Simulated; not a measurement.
# GdCu2Si2 (ThCr2Si2 type): the equilibrium volume, part 3 of 4

At what volume is GdCu2Si2 (ThCr2Si2 type) free of pressure?

DFT r²SCAN, scalar-relativistic, plane waves, PAW (the target; the first runs use scalar-relativistic PBE). The steps go on from the part before.

### Step 4. Next volume: 15.833 Å³/atom, shape and atoms relaxed

input.yaml reads:

```yaml
crystal:
  lattice:
    - [-1.9987044839, 1.9987044839, 4.9542124413]
    - [1.9987044839, -1.9987044839, 4.9542124413]
    - [1.9987044839, 1.9987044839, -4.9542124413]
  atoms:
    - { symbol: Gd, position: [0.0, 0.0, 0.0], spin: 7.77 }
    - { symbol: Cu, position: [0.75, 0.25, 0.5] }
    - { symbol: Cu, position: [0.25, 0.75, 0.5] }
    - { symbol: Si, position: [0.3806748411, 0.3806748411, 0.0] }
    - { symbol: Si, position: [0.6193251589, 0.6193251589, 0.0] }
basis:
  ecutwfc: 500
  ecutrho_ratio: 4
kpoints:
  mp_grid: { grid: [10, 10, 10] }
hamiltonian:
  xc: r2scan
scf:
  occupations: { method: gaussian, width: 0.05 }
output:
  forces: true
  stress: true
  eigenvalues: true
  populations: true
magnetization:
  spin_polarized: true
relax:
  f_tol: 0.01
  max_steps: 40
  cell: { stress_tol: 0.1, fix: [volume] }
```

Run with:

```bash
$ dft run input.yaml --threads 4 --pin off --max-ram 8192MiB --backend cpu --events-out ev --progress --plain --runs-dir out
```

Output:

```text
Warning: RAYON_NUM_THREADS=4 ignored (pool sized by the plan → 4); use --threads N
basis.fft_grid_basis auto: the FFT boxes are laid along the combinations [[1, 0, 1], [0, 1, 1], [0, 0, 1]] of the cell's own vectors, 3.997, 3.997 and 5.704 Å long. The dense box has 30×30×45 points. Along the cell's own vectors, as sized, it would have 45×45×45, 2.25 times as many. Of the 16 symmetry operations that the crystal satisfies within crystal.symmetry.tolerance (time reversal apart; of a slab, those that keep its plane) the dense box along the cell's own vectors carries 16, and the one as laid loses 12 of those. basis.fft_grid_basis: typed keeps the cell's own vectors: state it where this run's energies or levels are differenced outside the engine with another run's, or held beside a run that keeps those vectors.
Gd: projections on atomic orbitals take those of the free atom [Kr 4d10] 4f7 5s2 5p6 5d1 6s2, of charge +0.00 (hamiltonian.pseudopotentials.projection_atoms); the dataset's partial waves leave at most 2.5e-4 of an orbital's norm unspanned inside its sphere
Engine: dft, aarch64-unknown-linux-gnu
Pseudopotentials: kind: paw
Pseudopotential: Gd, paw, valence charge 18, recommended cutoff 500 eV (meta_gga), Gd.paw
Pseudopotential: Cu, paw, valence charge 19, recommended cutoff 500 eV (meta_gga), Cu.paw
Pseudopotential: Si, paw, valence charge 4, recommended cutoff 500 eV (meta_gga), Si.paw
Functional definition: r2SCAN
  parameter k0 = 0.174
  parameter k1 = 0.065
  parameter a1 = 4.9479
  exchange = r2scan_x(k0 = k0, k1 = k1, a1 = a1)
  correlation = r2scan_c
Crystal: 5 atoms, lattice volume = 79.165 Å³
Basis set: ecut = 500 eV, 2051 PW (Γ), FFT grids on a1+a3, a2+a3, a3, exchange–correlation on 120×120×180 points (64 copies of the dense FFT grid, shifted against one another)
Bands: 44, of which v1, the nominal top of the filled ones, is band 32 counted from 1 (31 counted from 0)
Symmetry: 16 space group operations
Space group: I4/mmm (ITA 139), of the structure as read, at distance tolerance 4.3e-5 Å
Magnetic group: BNS 139.531 (UNI 1191), of the structure as read, at distance tolerance 4.3e-5 Å
k-points: 102 of 1000
Non-local potential: Gd, projectors of the file, l = 0: 3, l = 1: 2, l = 2: 2, l = 3: 3
Non-local potential: Cu, projectors of the file, l = 0: 3, l = 1: 2, l = 2: 3, l = 3: 1
Non-local potential: Si, projectors of the file, l = 0: 2, l = 1: 2, l = 2: 2
PAW form: soft (Blöchl's): semilocal exchange-correlation on the pseudo side does not see the compensation charge
PAW frozen core: Gd, regenerated for the run's functional (the file was generated under x = pbe(κ = 0.804, μ = 0.2195149727645171), c = pbe(β = 0.06672455060314922))
PAW frozen core: Cu, regenerated for the run's functional (the file was generated under x = pbe(κ = 0.804, μ = 0.2195149727645171), c = pbe(β = 0.06672455060314922))
PAW frozen core: Si, regenerated for the run's functional (the file was generated under x = pbe(κ = 0.804, μ = 0.2195149727645171), c = pbe(β = 0.06672455060314922))
PAW one-centre angular grid: Gd, 2702 points (default); XC on 224 Gauss nodes
PAW one-centre angular grid: Cu, 590 points (default); XC on 160 Gauss nodes
PAW one-centre angular grid: Si, 302 points (default); XC on 160 Gauss nodes
Initial density: superposition of atomic densities (chi_scale 0.1, normalization cell, long waves kept (reshape's long-wave potential 0.00 eV rms))
Starting moments: Σ|m| = 7.77 μB on 1 of 5 sites
Initial wavefunctions: pseudopotential atomic-orbital guess
Functional: x = r2scan, c = r2scan; τ floored in thin density (d = 2e-4 eV/Å³)
SCF iter   1: F=—  HF=-23903.690338 eV  |F-HF|=—  |Δ(HF+E_count)|=         —  Δρ=2.77e-1 (↑2.67e-1 ↓2.77e-1)  dr2=2.11e2  dr2_τ=2.58e-1  dr2_m=9.31e-2  M=7.304 μB ∫|m|=7.456 μB  β_m=1.00  ethr=3.10e-3  ⟨swp⟩=6.6  Hψ=35159  notcnv=0  defer=20
Mixer restart at iter 1: flushing history
preconditioner: auto → Kerker (q_TF=auto, 2.633 Å⁻¹)  [metal: Δε(μ)=0.003 eV  Ē_g=9.079 eV  σ=0.050 eV  W_gap=0.04  n_scr=32 (ndim 8)  ℏωp=28.3 eV  f_vac=0.000  D(μ)=5.90/eV (n_scr^D=76)]
spin=Collinear: Kerker preconditioning applied to the charge; magnetization (m = ρ↑ − ρ↓) channel mixes plain (no charge-response kernel on spin).
SCF iter   2: F=—  HF=-23896.205671 eV  |F-HF|=—  |Δ(HF+E_count)|=    7.48e0  Δρ=1.14e-1 (↑1.02e-1 ↓1.14e-1)  dr2=1.68e1  dr2_τ=2.48e-1  dr2_m=9.76e-2  M=6.975 μB ∫|m|=7.139 μB  β_m=1.00  ethr=3.10e-3  ⟨swp⟩=4.0  Hψ=27326  notcnv=0  defer=686  κ⁻¹=1.0e0(r=1)
SCF iter   3: F=—  HF=-23889.290443 eV  |F-HF|=—  |Δ(HF+E_count)|=    6.92e0  Δρ=2.04e-2 (↑1.65e-2 ↓2.04e-2)  dr2=7.93e-1  dr2_τ=6.48e-3  dr2_m=1.38e-2  M=6.939 μB ∫|m|=7.151 μB  β_m=1.00  ethr=3.10e-3  ⟨swp⟩=3.2  Hψ=23296  notcnv=0  defer=750  κ⁻¹=2.6e-3(r=2)
SCF iter   4: F=—  HF=-23889.559871 eV  |F-HF|=—  |Δ(HF+E_count)|=   2.69e-1  Δρ=1.79e-2 (↑1.66e-2 ↓1.79e-2)  dr2=1.28e0  dr2_τ=2.70e-3  dr2_m=1.13e-3  M=6.953 μB ∫|m|=7.181 μB  β_m=1.00  ethr=1.24e-3  ⟨swp⟩=2.5  Hψ=19330  notcnv=0  defer=757  κ⁻¹=1.8e-4(r=3)
SCF iter   5: F=—  HF=-23889.795699 eV  |F-HF|=—  |Δ(HF+E_count)|=   2.36e-1  Δρ=9.33e-3 (↑9.33e-3 ↓8.16e-3)  dr2=1.68e-1  dr2_τ=7.09e-4  dr2_m=1.07e-3  M=7.009 μB ∫|m|=7.232 μB  β_m=1.00  ethr=1.24e-3  ⟨swp⟩=2.2  Hψ=14760  notcnv=0  defer=762  κ⁻¹=6.7e-5(r=4)
SCF iter   6: F=—  HF=-23890.085693 eV  |F-HF|=—  |Δ(HF+E_count)|=   2.90e-1  Δρ=1.81e-2 (↑1.70e-2 ↓1.81e-2)  dr2=8.36e-1  dr2_τ=1.49e-3  dr2_m=1.04e-3  M=7.054 μB ∫|m|=7.291 μB  β_m=1.00  ethr=2.63e-4  ⟨swp⟩=3.0  Hψ=18624  notcnv=0  defer=766  κ⁻¹=7.4e-6(r=5)
SCF iter   7: F=—  HF=-23889.928089 eV  |F-HF|=—  |Δ(HF+E_count)|=   1.58e-1  Δρ=7.11e-3 (↑6.59e-3 ↓7.11e-3)  dr2=1.48e-1  dr2_τ=2.13e-4  dr2_m=1.35e-3  M=7.061 μB ∫|m|=7.309 μB  β_m=1.00  ethr=2.63e-4  ⟨swp⟩=2.3  Hψ=14192  notcnv=0  defer=774  κ⁻¹=4.7e-6(r=6)
SCF iter   8: F=—  HF=-23889.900761 eV  |F-HF|=—  |Δ(HF+E_count)|=   2.73e-2  Δρ=3.31e-3 (↑2.80e-3 ↓3.31e-3)  dr2=3.69e-2  dr2_τ=1.03e-4  dr2_m=7.58e-4  M=7.066 μB ∫|m|=7.319 μB  β_m=1.00  ethr=2.32e-4  ⟨swp⟩=2.0  Hψ=11705  notcnv=0  defer=770  κ⁻¹=9.0e-7(r=7)
SCF iter   9: F=—  HF=-23889.923141 eV  |F-HF|=—  |Δ(HF+E_count)|=   2.24e-2  Δρ=6.00e-3 (↑5.99e-3 ↓6.00e-3)  dr2=7.49e-2  dr2_τ=9.43e-5  dr2_m=3.97e-4  M=7.069 μB ∫|m|=7.327 μB  β_m=1.00  ethr=5.76e-5  ⟨swp⟩=2.1  Hψ=15133  notcnv=0  defer=774  κ⁻¹=4.6e-8(r=8)
SCF iter  10: F=—  HF=-23889.919495 eV  |F-HF|=—  |Δ(HF+E_count)|=   3.65e-3  Δρ=3.61e-3 (↑3.60e-3 ↓3.61e-3)  dr2=2.79e-2  dr2_τ=3.64e-5  dr2_m=9.72e-5  M=7.067 μB ∫|m|=7.322 μB  β_m=1.00  ethr=5.76e-5  ⟨swp⟩=1.0  Hψ=10612  notcnv=0  defer=772  κ⁻¹=4.7e-7(r=8)
SCF iter  11: F=—  HF=-23889.916585 eV  |F-HF|=—  |Δ(HF+E_count)|=   2.91e-3  Δρ=1.07e-3 (↑9.83e-4 ↓1.07e-3)  dr2=2.70e-3  dr2_τ=4.67e-6  dr2_m=1.74e-5  M=7.064 μB ∫|m|=7.317 μB  β_m=1.00  ethr=4.36e-5  ⟨swp⟩=1.0  Hψ=8985  notcnv=0  defer=792  κ⁻¹=1.5e-6(r=8)
SCF iter  12: F=—  HF=-23889.916291 eV  |F-HF|=—  |Δ(HF+E_count)|=   2.94e-4  Δρ=1.73e-4 (↑1.34e-4 ↓1.73e-4)  dr2=7.89e-5  dr2_τ=4.97e-7  dr2_m=8.27e-7  M=7.064 μB ∫|m|=7.316 μB  β_m=1.00  ethr=4.21e-6  ⟨swp⟩=2.1  Hψ=10528  notcnv=0  defer=793  κ⁻¹=1.2e-6(r=8)
SCF iter  13: F=—  HF=-23889.916389 eV  |F-HF|=—  |Δ(HF+E_count)|=   9.86e-5  Δρ=1.47e-4 (↑1.03e-4 ↓1.47e-4)  dr2=5.13e-5  dr2_τ=7.08e-8  dr2_m=1.56e-6  M=7.063 μB ∫|m|=7.316 μB  β_m=1.00  ethr=1.23e-7  ⟨swp⟩=2.0  Hψ=15492  notcnv=0  defer=793  κ⁻¹=1.4e-6(r=8)
SCF iter  14: F=—  HF=-23889.916396 eV  |F-HF|=—  |Δ(HF+E_count)|=   6.56e-6  Δρ=1.69e-4 (↑1.69e-4 ↓1.67e-4)  dr2=6.45e-5  dr2_τ=1.15e-7  dr2_m=2.65e-7  M=7.063 μB ∫|m|=7.314 μB  β_m=1.00  ethr=8.01e-8  ⟨swp⟩=2.0  Hψ=13860  notcnv=0  defer=793  κ⁻¹=1.3e-6(r=8)
SCF iter  15: F=—  HF=-23889.916382 eV  |F-HF|=—  |Δ(HF+E_count)|=   1.37e-5  Δρ=7.21e-5 (↑7.13e-5 ↓7.21e-5)  dr2=9.94e-6  dr2_τ=1.99e-8  dr2_m=3.36e-8  M=7.063 μB ∫|m|=7.314 μB  β_m=1.00  ethr=8.01e-8  ⟨swp⟩=2.0  Hψ=13321  notcnv=0  defer=793  κ⁻¹=8.5e-7(r=8)
SCF iter  16: F=—  HF=-23889.916381 eV  |F-HF|=—  |Δ(HF+E_count)|=   5.66e-7  Δρ=3.60e-5 (↑3.60e-5 ↓3.60e-5)  dr2=2.47e-6  dr2_τ=9.72e-9  dr2_m=8.68e-9  M=7.063 μB ∫|m|=7.315 μB  β_m=1.00  ethr=1.55e-8  ⟨swp⟩=1.0  Hψ=8976  notcnv=0  defer=793  κ⁻¹=8.4e-8(r=8)
SCF iter  17: F=—  HF=-23889.916382 eV  |F-HF|=—  |Δ(HF+E_count)|=   1.05e-7  Δρ=1.42e-5 (↑1.40e-5 ↓1.42e-5)  dr2=4.49e-7  dr2_τ=1.36e-9  dr2_m=5.60e-9  M=7.063 μB ∫|m|=7.315 μB  β_m=1.00  ethr=3.86e-9  ⟨swp⟩=2.0  Hψ=13728  notcnv=0  defer=793  κ⁻¹=1.2e-7(r=8)
SCF iter  18: F=—  HF=-23889.916382 eV  |F-HF|=—  |Δ(HF+E_count)|=   3.11e-8  Δρ=7.80e-6 (↑7.80e-6 ↓7.74e-6)  dr2=1.23e-7  dr2_τ=4.93e-10  dr2_m=3.60e-10  M=7.063 μB ∫|m|=7.315 μB  β_m=1.00  ethr=7.02e-10  ⟨swp⟩=2.0  Hψ=13033  notcnv=0  defer=793  κ⁻¹=1.1e-7(r=8)
SCF iter  19: F=-23889.916381 eV  HF=-23889.916382 eV  |F-HF|=1.78e-8  |Δ(HF+E_count)|=   1.75e-8  Δρ=3.07e-6 (↑3.05e-6 ↓3.07e-6)  dr2=1.48e-8  dr2_τ=1.45e-10  dr2_m=1.09e-10  M=7.063 μB ∫|m|=7.315 μB  ethr=1.56e-10  ⟨swp⟩=11.6  Hψ=38823  notcnv=0
SCF 1 converged in 19 iterations: F = -23889.916381 eV  dr2 = 1.48e-8
relax step   1: F+E_penalty+E_count = -23889.91638149 eV  Δ(F+E_penalty+E_count) = +0.000e0 eV  max|allowed force component| = 5.446e-3 eV/Å  Δτ_max = 0.0000 Å  P = -0.448 GPa  Ω = 79.165 Å³  fix = [volume]  reactions: volume -0.448 GPa  (19 SCF iters, dr2 threshold 1.00e-7 eV, accepted)
Initial density: handed on by an earlier stage of this run
Starting moments: Σ|m| = 7.77 μB on 1 of 5 sites; this step starts from the density that it was given
Initial wavefunctions: pseudopotential atomic-orbital guess (no wavefunctions were taken with the density)
iter 1 solved again at ethr=3.79e-7 eV; its pass at ethr=3.10e-3 eV (dr2=2.42e-4 eV) is discarded
SCF iter   1: F=—  HF=-23889.916381 eV  |F-HF|=—  |Δ(HF+E_count)|=         —  Δρ=6.64e-6 (↑6.64e-6 ↓3.36e-6)  dr2=3.25e-8  dr2_τ=3.05e-10  dr2_m=7.65e-9  M=7.063 μB ∫|m|=7.315 μB  β_m=1.00  ethr=3.79e-7  ⟨swp⟩=3.0  Hψ=57592  notcnv=0
eigensolver tolerance schedule: the retry pair's looser diagonalisation over-reported the residual by 7452.79 of it (diagonalisation noise at 10.16 of the residual, at the tolerance the schedule requests for it); recorded, not acted on — ethr = c·dr2/N_el stays at c = 1.0e-1
preconditioner: auto → Kerker (q_TF=auto, 2.633 Å⁻¹)  [metal: Δε(μ)=0.032 eV  Ē_g=10.270 eV  σ=0.050 eV  W_gap=0.35  n_scr=32 (ndim 8)  ℏωp=28.3 eV  f_vac=0.000  D(μ)=1.07/eV (n_scr^D=2)]
spin=Collinear: Kerker preconditioning applied to the charge; magnetization (m = ρ↑ − ρ↓) channel mixes plain (no charge-response kernel on spin).
SCF iter   2: F=—  HF=-23889.916382 eV  |F-HF|=—  |Δ(HF+E_count)|=   5.48e-7  Δρ=6.39e-6 (↑6.39e-6 ↓1.83e-6)  dr2=2.35e-8  dr2_τ=8.13e-10  dr2_m=8.30e-9  M=7.063 μB ∫|m|=7.315 μB  β_m=1.00  ethr=5.08e-11  ⟨swp⟩=3.1  Hψ=21280  notcnv=0  κ⁻¹=1.0e0(r=1)
SCF iter   3: F=—  HF=-23889.916382 eV  |F-HF|=—  |Δ(HF+E_count)|=   6.61e-9  Δρ=3.88e-6 (↑3.88e-6 ↓1.57e-6)  dr2=1.38e-8  dr2_τ=1.28e-10  dr2_m=1.68e-9  M=7.063 μB ∫|m|=7.315 μB  β_m=1.00  ethr=3.68e-11  ⟨swp⟩=2.0  Hψ=10143  notcnv=0  κ⁻¹=5.9e-3(r=2)
SCF iter   4: F=—  HF=-23889.916381 eV  |F-HF|=—  |Δ(HF+E_count)|=   4.34e-9  Δρ=2.20e-6 (↑2.20e-6 ↓1.34e-6)  dr2=6.48e-9  dr2_τ=6.65e-11  dr2_m=2.39e-10  M=7.063 μB ∫|m|=7.315 μB  β_m=1.00  ethr=2.16e-11  ⟨swp⟩=2.0  Hψ=10458  notcnv=0  κ⁻¹=3.8e-3(r=3)
SCF iter   5: F=—  HF=-23889.916381 eV  |F-HF|=—  |Δ(HF+E_count)|=  1.67e-10  Δρ=1.14e-6 (↑1.14e-6 ↓6.35e-7)  dr2=1.82e-9  dr2_τ=1.74e-11  dr2_m=9.14e-11  M=7.063 μB ∫|m|=7.315 μB  β_m=1.00  ethr=1.01e-11  ⟨swp⟩=2.0  Hψ=13698  notcnv=0  κ⁻¹=6.0e-4(r=4)
SCF iter   6: F=—  HF=-23889.916382 eV  |F-HF|=—  |Δ(HF+E_count)|=   1.64e-9  Δρ=5.18e-7 (↑5.18e-7 ↓5.06e-7)  dr2=7.34e-10  dr2_τ=3.00e-12  dr2_m=1.72e-12  M=7.063 μB ∫|m|=7.315 μB  β_m=1.00  ethr=2.85e-12  ⟨swp⟩=2.0  Hψ=13865  notcnv=0  κ⁻¹=1.5e-4(r=5)
SCF iter   7: F=—  HF=-23889.916382 eV  |F-HF|=—  |Δ(HF+E_count)|=  1.89e-10  Δρ=5.18e-7 (↑5.18e-7 ↓4.21e-7)  dr2=6.63e-10  dr2_τ=2.34e-12  dr2_m=1.66e-11  M=7.063 μB ∫|m|=7.315 μB  β_m=1.00  ethr=1.15e-12  ⟨swp⟩=1.5  Hψ=9737  notcnv=0  κ⁻¹=2.1e-5(r=6)
SCF iter   8: F=—  HF=-23889.916382 eV  |F-HF|=—  |Δ(HF+E_count)|=  1.82e-11  Δρ=1.81e-7 (↑1.50e-7 ↓1.81e-7)  dr2=2.06e-11  dr2_τ=2.33e-13  dr2_m=5.98e-12  M=7.063 μB ∫|m|=7.315 μB  β_m=1.00  ethr=1.00e-12  ⟨swp⟩=3.1  Hψ=35925  notcnv=0  κ⁻¹=1.6e-6(r=7)
SCF iter   9: F=—  HF=-23889.916382 eV  |F-HF|=—  |Δ(HF+E_count)|=  7.64e-11  Δρ=3.77e-7 (↑3.77e-7 ↓2.08e-7)  dr2=2.01e-10  dr2_τ=1.01e-12  dr2_m=9.48e-12  M=7.063 μB ∫|m|=7.315 μB  β_m=1.00  ethr=1.00e-12  ⟨swp⟩=4.4  Hψ=27590  notcnv=0  κ⁻¹=7.2e-7(r=8)
SCF iter  10: F=-23889.916382 eV  HF=-23889.916382 eV  |F-HF|=1.16e-10  |Δ(HF+E_count)|=    0.00e0  Δρ=3.08e-7 (↑3.08e-7 ↓1.79e-7)  dr2=1.42e-10  dr2_τ=4.67e-13  dr2_m=6.52e-12  M=7.063 μB ∫|m|=7.315 μB  ethr=1.00e-12  ⟨swp⟩=2.1  Hψ=24620  notcnv=0
SCF 2 converged in 10 iterations: F = -23889.916382 eV  dr2 = 1.42e-10
relax step   2: F+E_penalty+E_count = -23889.91638150 eV  Δ(F+E_penalty+E_count) = -8.855e-9 eV  max|allowed force component| = 5.379e-3 eV/Å  Δτ_max = 0.0000 Å  P = -0.448 GPa  Ω = 79.165 Å³  fix = [volume]  reactions: volume -0.448 GPa  stress off target by 3.24e-2 GPa on what of the cell is left free  SCF on the basis re-selected at this cell (its energy is not comparable with the rows above)  (10 SCF iters)
basis re-selected at this cell: Δ(F+E_penalty+E_count) = -8.855e-9 eV, ΔP = -0.000 GPa vs the last step (what re-selecting the basis moved, of the pressure what is left beyond the Pulay correction that the steps carried, after the strain that the cell walked since its last selection, with what the two solves' SCF thresholds leave and, on support functions, any second-order correction that the steps lacked; it is no measure of the basis error at this ecutwfc). This SCF's stress stands 3.24e-2 GPa from its target on what of the cell is left free (relax.cell.stress_tol is 1.00e-1 GPa) and its largest allowed force component is 5.38e-3 eV/Å (relax.f_tol is 1.00e-2 eV/Å): within both
SCF converged after 10 iterations
Stability not checked: this state was not tested for a lower state beside it, because the mixer in use, unlike msr1, does not test its closes by its own steps (another_mixer; see scf.mixing.algorithm and scf.lower_state_search)
Magnetization: 7.0632 μB (35.5316 up, 28.4684 down)
Absolute magnetization: 7.3198 μB (∫|ρ↑−ρ↓|, with the PAW one-centre terms)
Spin contamination: 0.0327 ħ² per cell (⟨S²⟩ above its minimum at these occupations)
Per-site moments (μB) at R_I (Å): [(7.062096137793112, 1.2638619099683075), (-0.014268766113182927, 0.9823460068530364), (-0.014268766113182962, 0.9823460068530364), (-0.028466827340507955, 0.9754176081910904), (-0.028466827340508344, 0.9754176081910904)]
Free energy (F): -23889.916382 eV
Harris-Foulkes:  -23889.916382 eV  (|F-HF|=1.16e-10)
Internal energy: -23889.915045 eV  (E = F + TS)
E sigma→0 (E₀):  -23889.915713 eV
Entropy (-TS):   -0.001336 eV (-0.267 meV/atom)
Fermi energy:    14.000272 eV
--- Per-component energies (eV) ---
  E_band       = -848.593288
  E_kinetic    = 1087.729780
  E_local      = -12515.312059  (includes V_loc(G=0)·N_el)
  E_nonlocal   = 1115.699242
  E_hartree    = 5566.905231
  E_xc         = -500.983712
  E_vxc        = -639.189817  (∫ρ·V_xc dr)
  E_paw        = -10855.952119  (= ΣΔE_a)
  E_vpaw       = -1069.046777  (= ΣTr[D̂ρ^β])
  E_aug_tail   = 0.000306  (compensation charges beyond the density's cutoff)
  E_vtau       = 37.716086  (kinetic-family band-sum trace: ∫τ·v_τ [+ j·A + Jᵃ·Aᵃ] dr)
  E_ewald      = -7787.585956
  E_core_change = -0.415757  (= ΣΔE_core)
  E_smearing   = -0.001336  (= −TS)
  E_closure    = 0.000000  (closes the sum)
  Σ components = -23889.916382   (vs F -23889.916382, Δ=0.00e0)
--- Forces (eV/Å), atoms counted from 1 ---
  atom   1  Gd    -0.00000000    -0.00000000     0.00000000
  atom   2  Cu     0.00000000    -0.00000000     0.00000000
  atom   3  Cu    -0.00000000    -0.00000000     0.00000000
  atom   4  Si     0.00000000     0.00000000     0.00537948
  atom   5  Si     0.00000000     0.00000000    -0.00537948
  max |Σ_I F_I| component: 4.16e-17 eV/Å
--- Stress (GPa, compression-positive) ---
       -0.464426       0.000000       0.000000
        0.000000      -0.464426       0.000000
        0.000000      -0.000000      -0.415895
  P = ⅓ Tr σ = -0.4482 GPa (-4.482 kbar)
--- Band table (eV; the first three rows and the last of 204) ---
  k-point 0 ↑: bands = ["-103.2598", "-103.2577", "-59.0847", "-59.0818", "-59.0671", "-59.0671", "-59.0510", "-59.0510", "-32.7307", "-9.5336", "-9.4422", "-9.4422", "2.2275", "6.7248", "7.4791", "8.7508", "8.7508", "8.7681", "8.8062", "8.8062", "8.8284", "8.8693", "9.5178", "9.5178", "9.5570", "10.3136", "10.3845", "10.3845", "10.5335", "10.7341", "10.8193", "11.2251", "11.9569", "11.9569", "12.9128", "14.8578", "14.8578", "16.4946", "16.6191", "17.8715", "18.2233", "18.6723", "19.3153", "19.3153"]
  k-point 1 ↑: bands = ["-103.2597", "-103.2578", "-59.0846", "-59.0819", "-59.0672", "-59.0654", "-59.0527", "-59.0509", "-32.7295", "-9.5299", "-9.4603", "-9.4557", "2.4261", "6.6858", "7.6261", "8.7318", "8.7660", "8.7660", "8.8078", "8.8137", "8.8180", "8.8645", "9.3372", "9.5460", "9.6534", "10.0562", "10.2659", "10.4914", "10.6957", "10.7370", "10.7670", "10.8785", "11.8982", "12.0273", "12.6289", "13.7560", "15.4603", "17.1299", "17.3004", "17.4461", "18.2333", "19.3419", "19.6488", "20.0082"]
  k-point 2 ↑: bands = ["-103.2594", "-103.2581", "-59.0842", "-59.0823", "-59.0676", "-59.0611", "-59.0571", "-59.0505", "-32.7266", "-9.5204", "-9.5031", "-9.4909", "2.9581", "6.6136", "7.8723", "8.6990", "8.7513", "8.7951", "8.7966", "8.8124", "8.8512", "8.8637", "9.0888", "9.5774", "9.6432", "9.7766", "9.9383", "10.4220", "10.6090", "10.6406", "10.6602", "10.8881", "11.8354", "12.0675", "12.2069", "12.7598", "16.7110", "17.0022", "17.6076", "17.9976", "18.8282", "18.9361", "19.7061", "19.9356"]
  k-point 101 ↓: bands = ["-103.2736", "-103.2715", "-59.0917", "-59.0887", "-59.0841", "-59.0841", "-59.0680", "-59.0680", "-29.0507", "-6.9999", "-6.8324", "-6.8324", "3.6834", "3.9436", "8.6573", "9.3763", "9.3763", "9.5654", "9.8521", "10.1552", "10.2292", "10.2292", "10.8026", "11.2170", "12.1748", "12.1748", "13.4797", "13.6679", "15.5970", "15.6080", "15.7005", "15.7005", "15.9057", "16.1186", "16.1186", "16.2786", "16.2786", "16.6120", "17.4194", "17.6769", "19.0977", "19.1453", "19.1453", "19.3523"]
--- Relaxed structure (1 steps of the walk, 1 accepted, 1 SCFs on fresh bases) ---
  F+E_penalty+E_count = -23889.91638150 eV   max|allowed force component| = 5.379e-3 eV/Å   (the final SCF, on the basis selected at the relaxed cell)
  cell:  # Å, volume = 79.1647 Å³
    - [-1.9987044839, 1.9987044839, 4.9542124413]
    - [1.9987044839, -1.9987044839, 4.9542124413]
    - [1.9987044839, 1.9987044839, -4.9542124413]
  atoms:
    - { symbol: Gd, position: [0.0, 0.0, 0.0] }
    - { symbol: Cu, position: [0.75, 0.25, 0.5] }
    - { symbol: Cu, position: [0.25, 0.75, 0.5] }
    - { symbol: Si, position: [0.3806748411, 0.3806748411, 0.0] }
    - { symbol: Si, position: [0.6193251588999998, 0.6193251588999998, 0.0] }
--- Löwdin populations: 5 sites ---
  site symbol       q [e]    m [muB]
     0     Gd     17.8569     7.2090
     1     Cu     18.3192    -0.0120
     2     Cu     18.3192    -0.0120
     3     Si      4.5417    -0.0597
     4     Si      4.5417    -0.0597
  spilling = 0.006583 (of n_electrons = 64.000000)
```

It took 77 s on 4 threads of Arm Neoverse V2, shared host; peak memory 1.1 GiB.

Relaxation path:

```
step  energy from step 1 (meV/atom)  largest force component (eV/Å)  pressure (GPa)  volume (Å³/atom)
   1                            0.0                           0.005           -0.45            15.833
   2                            0.0                           0.005           -0.45            15.833
```

Step 1 is the start. Step 2 repeats the geometry before it on a plane-wave basis chosen anew for the final cell, which leaves the energy as it was.

This gives: volume 15.833 Å³/atom, pressure -0.45 GPa, a metal on this mesh, moments in the atoms' spheres Gd 7.06 μB.

(Continued in part 4 of 4.)
